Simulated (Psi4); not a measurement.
# M06-2X/def2-SVP (core potential, sweep point 7) run of SnH4 (SMILES [SnH4]), part 2 of 2

Psi4 1.11. The steps go on from the part before.

## 3. The doublet cation, same level

input.in reads:

```
memory 1600 mb

molecule system {
  1 2
  Sn     0.000030     0.000010     0.000040
  H      0.823920    -0.853480     1.222940
  H     -1.563610     0.403420     0.543140
  H     -0.116810    -0.974610    -1.392490
  H      0.856470     1.424640    -0.373640
  symmetry c1
}

set globals {
  basis def2-SVP
  reference uks
  puream true
  scf_type pk
  dft_radial_points 150
  dft_spherical_points 974
  maxiter 100
}

e_tot, wfn = energy("m06-2x", return_wfn=True)
print_variables()
```

Started as:

```console
psi4 -n 1 input.in input.out
```

input.out:

```text
Psi4 1.11 release

   => Loading Basis Set <=

    Name: DEF2-SVP
    Role: ORBITAL
    Keyword: BASIS

    !!!  WARNING: ECP capability is in beta. Please check occupations closely.  !!!

         ---------------------------------------------------------
                                   SCF
                              UKS Reference
                        1 Threads,   1525 MiB Core
         ---------------------------------------------------------

  ==> Geometry <==

    Molecular point group: c1
    Full point group: C1

    Geometry (in Angstrom), charge = 1, multiplicity = 2:

       Center              X                  Y                   Z               Mass
    ------------   -----------------  -----------------  -----------------  -----------------
         SN           0.000001219797     0.000000569239     0.000001707716   119.902201630000
         H            0.823891219797    -0.853489430761     1.222901707716     1.007825032230
         H           -1.563638780203     0.403410569239     0.543101707716     1.007825032230
         H           -0.116838780203    -0.974619430761    -1.392528292284     1.007825032230
         H            0.856441219797     1.424630569239    -0.373678292284     1.007825032230

  Running in c1 symmetry.

  Rotational constants: A =      2.16125  B =      2.16104  C =      2.16051 [cm^-1]
  Rotational constants: A =  64792.60171  B =  64786.46286  C =  64770.59466 [MHz]
  Nuclear repulsion =   28.473969965174199

  Charge       = 1
  Multiplicity = 2
  Electrons    = 25
  Nalpha       = 13
  Nbeta        = 12

  ==> Algorithm <==

  SCF Algorithm Type is PK.
  DIIS enabled.
  MOM disabled.
  Fractional occupation disabled.
  Guess Type is SAD.
  Energy threshold   = 1.00e-06
  Density threshold  = 1.00e-06
  Integral threshold = 1.00e-12

  ==> Primary Basis <==

  Basis Set: DEF2-SVP
    Blend: DEF2-SVP
    Number of shells: 22
    Number of basis functions: 46
    Number of Cartesian functions: 48
    Spherical Harmonics?: true
    Max angular momentum: 2

  Core potential: DEF2-SVP
    Number of shells: 4
    Number of ECP primitives: 18
    Number of ECP core electrons: 28
    Max angular momentum: 3

  ==> DFT Potential <==

   => LibXC <=

    Version 7.1.2

   => Composite Functional: M06-2X <=

    Deriv               =              1
    GGA                 =           TRUE
    Meta                =           TRUE

    Exchange Hybrid     =           TRUE
    MP2 Hybrid          =          FALSE

   => Exchange Functionals <=

    1.0000   XC_HYB_MGGA_X_M06_2X

   => Exact (HF) Exchange <=

    0.5400               HF

   => Correlation Functionals <=

    1.0000   XC_MGGA_C_M06_2X

   => LibXC Density Thresholds  <==

    XC_MGGA_C_M06_2X:  1.00E-12
    XC_HYB_MGGA_X_M06_2X:  1.00E-15

   => Molecular Quadrature <=

    Radial Scheme          =       TREUTLER
    Pruning Scheme         =           NONE
    Nuclear Scheme         =       TREUTLER

    Blocking Scheme        =         OCTREE
    BS radius alpha        =              1
    Pruning alpha          =              1
    Radial Points          =            150
    Spherical Points       =            974
    Total Points           =         696693
    Total Blocks           =           4772
    Max Points             =            256
    Max Functions          =             46
    Weights Tolerance      =       1.00E-15

  ==> Integral Setup <==

  Using in-core PK algorithm.
   Calculation information:
      Number of atoms:                   5
      Number of AO shells:              22
      Number of primitives:             43
      Number of atomic orbitals:        48
      Number of basis functions:        46

      Integral cutoff                 1.00e-12
      Number of threads:                 1

  Performing in-core PK
  Using 1169642 doubles for integral storage.
  We computed 32131 shell quartets total.
  Whereas there are 32131 unique shell quartets.

  ==> DiskJK: Disk-Based J/K Matrices <==

    J tasked:                  Yes
    K tasked:                  Yes
    wK tasked:                  No
    Memory [MiB]:               34
    Schwarz Cutoff:          1E-12

  Cached 33.3% of DFT collocation blocks in 0.726 [GiB].

  Minimum eigenvalue in the overlap matrix is 1.9541725022E-02.
  Reciprocal condition number of the overlap matrix is 4.8598386335E-03.
    Using symmetric orthogonalization.

  ==> Pre-Iterations <==

  SCF Guess: Superposition of Atomic Densities via on-the-fly atomic UHF (no occupation information).

   -------------------------
    Irrep   Nso     Nmo
   -------------------------
     A         46      46
   -------------------------
    Total      46      46
   -------------------------

  ==> Iterations <==

                        Total Energy        Delta E     RMS |[F,P]|

   @UKS iter SAD:  -215.05076913868734   -2.15051e+02   0.00000e+00
   @UKS iter   1:  -216.12220169498042   -1.07143e+00   3.78646e-03 ADIIS/DIIS
   @UKS iter   2:  -216.14108127573118   -1.88796e-02   1.39610e-03 ADIIS/DIIS
   @UKS iter   3:  -216.14398443584409   -2.90316e-03   2.81684e-04 ADIIS/DIIS
   @UKS iter   4:  -216.14434859669151   -3.64161e-04   1.14345e-04 ADIIS/DIIS
   @UKS iter   5:  -216.14441093454613   -6.23379e-05   4.50100e-05 DIIS
   @UKS iter   6:  -216.14442063391971   -9.69937e-06   1.75759e-05 DIIS
   @UKS iter   7:  -216.14442500360826   -4.36969e-06   1.47755e-05 DIIS
   @UKS iter   8:  -216.14443120194045   -6.19833e-06   1.48953e-05 DIIS
   @UKS iter   9:  -216.14443321493314   -2.01299e-06   1.47375e-05 DIIS
   @UKS iter  10:  -216.14445030894862   -1.70940e-05   1.54678e-05 DIIS
   @UKS iter  11:  -216.14439499239825    5.53166e-05   2.10876e-05 DIIS
   @UKS iter  12:  -216.14438974267409    5.24972e-06   2.10207e-05 DIIS
   @UKS iter  13:  -216.14439150968010   -1.76701e-06   1.49962e-05 DIIS
   @UKS iter  14:  -216.14430729294446    8.42167e-05   6.07251e-05 DIIS
   @UKS iter  15:  -216.14433525880443   -2.79659e-05   7.73996e-05 DIIS
   @UKS iter  16:  -216.14435538727980   -2.01285e-05   2.92073e-05 DIIS
   @UKS iter  17:  -216.14433283560518    2.25517e-05   2.77532e-05 DIIS
   @UKS iter  18:  -216.14429837138283    3.44642e-05   4.76456e-05 DIIS
   @UKS iter  19:  -216.14430279377046   -4.42239e-06   3.91125e-05 DIIS
   @UKS iter  20:  -216.14430677308403   -3.97931e-06   2.92880e-05 DIIS
   @UKS iter  21:  -216.14429541118878    1.13619e-05   4.79224e-05 DIIS
   @UKS iter  22:  -216.14429249596546    2.91522e-06   2.27941e-05 DIIS
   @UKS iter  23:  -216.14428597368544    6.52228e-06   2.24885e-05 DIIS
   @UKS iter  24:  -216.14428358527522    2.38841e-06   9.39969e-06 DIIS
   @UKS iter  25:  -216.14427393650158    9.64877e-06   3.78623e-05 DIIS
   @UKS iter  26:  -216.14427366548776    2.71014e-07   4.08276e-05 DIIS
   @UKS iter  27:  -216.14427531697496   -1.65149e-06   2.77892e-05 DIIS
   @UKS iter  28:  -216.14427647920172   -1.16223e-06   7.43241e-06 DIIS
   @UKS iter  29:  -216.14427663683989   -1.57638e-07   1.00112e-06 DIIS
   @UKS iter  30:  -216.14427663949741   -2.65752e-09   1.93182e-06 DIIS
   @UKS iter  31:  -216.14427664824152   -8.74411e-09   1.93285e-07 DIIS
  Energy and wave function converged.

  ==> Post-Iterations <==

   Electrons on quadrature grid:
      Nalpha   =   13.0000000021 ; deviation = 2.109e-09
      Nbeta    =   11.9999999984 ; deviation = -1.623e-09
      Ntotal   =   25.0000000005 ; deviation = 4.857e-10

   @Spin Contamination Metric:   2.789249477E-02
   @S^2 Expected:                7.500000000E-01
   @S^2 Observed:                7.778924948E-01
   @S   Expected:                5.000000000E-01
   @S   Observed:                5.000000000E-01

    Orbital Energies [Eh]
    ---------------------

    Alpha Occupied:

       1A     -5.602678     2A     -3.925258     3A     -3.914113
       4A     -3.910686     5A     -1.436684     6A     -1.436294
       7A     -1.426199     8A     -1.421725     9A     -1.418108
      10A     -0.865506    11A     -0.710145    12A     -0.643598
      13A     -0.600455

    Alpha Virtual:

      14A     -0.178919    15A     -0.169436    16A     -0.152673
      17A     -0.140287    18A      0.004691    19A      0.036140
      20A      0.047376    21A      0.053750    22A      0.091710
      23A      0.101855    24A      0.250667    25A      0.257560
      26A      0.274124    27A      0.391636    28A      0.497366
      29A      0.542472    30A      0.574331    31A      1.099454
      32A      1.128341    33A      1.149909    34A      1.302758
      35A      1.308381    36A      1.350666    37A      1.458090
      38A      1.468454    39A      1.481718    40A      1.619643
      41A      1.673793    42A      1.702602    43A     14.605022
      44A     14.615771    45A     14.617665    46A     51.456433

    Beta Occupied:

       1A     -5.601173     2A     -3.921181     3A     -3.913435
       4A     -3.910011     5A     -1.432704     6A     -1.431379
       7A     -1.424302     8A     -1.421739     9A     -1.418107
      10A     -0.817647    11A     -0.605302    12A     -0.601574

    Beta Virtual:

      13A     -0.478932    14A     -0.161456    15A     -0.158192
      16A     -0.155714    17A     -0.137892    18A     -0.001197
      19A      0.017918    20A      0.044014    21A      0.050174
      22A      0.102224    23A      0.105921    24A      0.243225
      25A      0.250192    26A      0.272335    27A      0.399319
      28A      0.527966    29A      0.547661    30A      0.572641
      31A      1.093752    32A      1.120743    33A      1.142920
      34A      1.284575    35A      1.299009    36A      1.347297
      37A      1.448362    38A      1.462139    39A      1.481603
      40A      1.631046    41A      1.676885    42A      1.704467
      43A     14.610520    44A     14.614912    45A     14.618618
      46A     51.456177

    Final Occupation by Irrep:
              A
    DOCC [    12 ]
    SOCC [     1 ]
    NA   [    13 ]
    NB   [    12 ]

  @UKS Final Energy:  -216.14427664824152

   => Energetics <=

    Nuclear Repulsion Energy =             28.4739699651741986
    One-Electron Energy =                -427.8392247804885073
    Two-Electron Energy =                 192.5234849696074946
    DFT Exchange-Correlation Energy =      -9.3025068025347206
    Empirical Dispersion Energy =           0.0000000000000000
    VV10 Nonlocal Energy =                  0.0000000000000000
    Total Energy =                       -216.1442766482415152

  UHF NO Occupations:
  HONO-2 :   11  A 1.9998729
  HONO-1 :   12  A 1.9861935
  HONO-0 :   13  A 1.0000000
  LUNO+0 :   14  A 0.0138065
  LUNO+1 :   15  A 0.0001271
  LUNO+2 :   16  A 0.0000696
  LUNO+3 :   17  A 0.0000311

Computation Completed

Properties will be evaluated at   0.000000,   0.000000,   0.000000 [a0]

Properties computed using the SCF density matrix

 Multipole Moments:

 ------------------------------------------------------------------------------------
     Multipole            Electronic (a.u.)      Nuclear  (a.u.)        Total (a.u.)
 ------------------------------------------------------------------------------------

 L = 1.  Multiply by 2.5417464519 to convert [e a0] to [Debye]
 Dipole X            :         -0.2392624           -0.0002235           -0.2394859
 Dipole Y            :          0.6188569           -0.0001043            0.6187526
 Dipole Z            :          0.0578141           -0.0003129            0.0575012
 Magnitude           :                                                    0.6659689

 ------------------------------------------------------------------------------------

	total time  =        111 seconds =       1.85 minutes

  Variable Map:
  ----------------------------------------------------------------------------
  "CURRENT ENERGY"              =>    -216.144276648242
  "CURRENT REFERENCE ENERGY"    =>    -216.144276648242
  "DD SOLVATION ENERGY"         =>       0.000000000000
  "DFT FUNCTIONAL TOTAL ENERGY" =>    -216.144276648242
  "DFT TOTAL ENERGY"            =>    -216.144276648242
  "DFT VV10 ENERGY"             =>       0.000000000000
  "DFT XC ENERGY"               =>      -9.302506802535
  "GRID ELECTRONS ALPHA"        =>      13.000000002109
  "GRID ELECTRONS BETA"         =>      11.999999998377
  "GRID ELECTRONS TOTAL"        =>      25.000000000486
  "NUCLEAR REPULSION ENERGY"    =>      28.473969965174
  "ONE-ELECTRON ENERGY"         =>    -427.839224780489
  "PCM POLARIZATION ENERGY"     =>       0.000000000000
  "PE ENERGY"                   =>       0.000000000000
  "SCF ITERATION ENERGY"        =>    -216.144276648242
  "SCF ITERATIONS"              =>      31.000000000000
  "SCF TOTAL ENERGY"            =>    -216.144276648242
  "TWO-ELECTRON ENERGY"         =>     192.523484969607
  "XC GRID RADIAL POINTS"       =>     150.000000000000
  "XC GRID SPHERICAL POINTS"    =>     974.000000000000
  "XC GRID TOTAL POINTS"        =>  696693.000000000000

  Array Variable Map:
  ----------------------------------------------------------------------------
  "CURRENT DIPOLE"              =>      -0.239485889973 ... 0.057501160212 1 by 3
  "SCF DIPOLE"                  =>      -0.239485889973 ... 0.057501160212 1 by 3
  "SCF TOTAL ENERGIES"          =>    -215.050769138687 ... -216.144276648242 1 by 32

    Psi4 run time: 0:01:51.42
```

It took 1.9 min on 1 thread of Intel Xeon at 2.70GHz, shared host; peak memory 1 GiB.

## 4. What came out

What follows sums up all 2 parts.

Level: M06-2X/def2-SVP (core potential, sweep point 7).

| quantity | value |
| --- | --- |
| singlet SnH4: total energy | -216.57090 Eh |
| singlet SnH4: dipole moment | 0.00 D |
| singlet SnH4: HOMO energy | -10.22 eV |
| singlet SnH4: LUMO energy | 1.72 eV |
| singlet SnH4: HOMO–LUMO gap | 11.94 eV |
| doublet cation: total energy | -216.14428 Eh |
| doublet cation: HOMO energy (highest over α and β) | -16.34 eV |
| doublet cation: LUMO energy (lowest over α and β) | -13.03 eV |
| doublet cation: ⟨S²⟩ | 0.778 |
| vertical ionisation energy (to the doublet cation) | 11.609 eV |

**Reading.** Removing an electron at fixed nuclei costs 11.61 eV (268 kcal/mol). −ε(HOMO) before ionisation, 10.22 eV, is 1.39 eV below this ionisation energy.
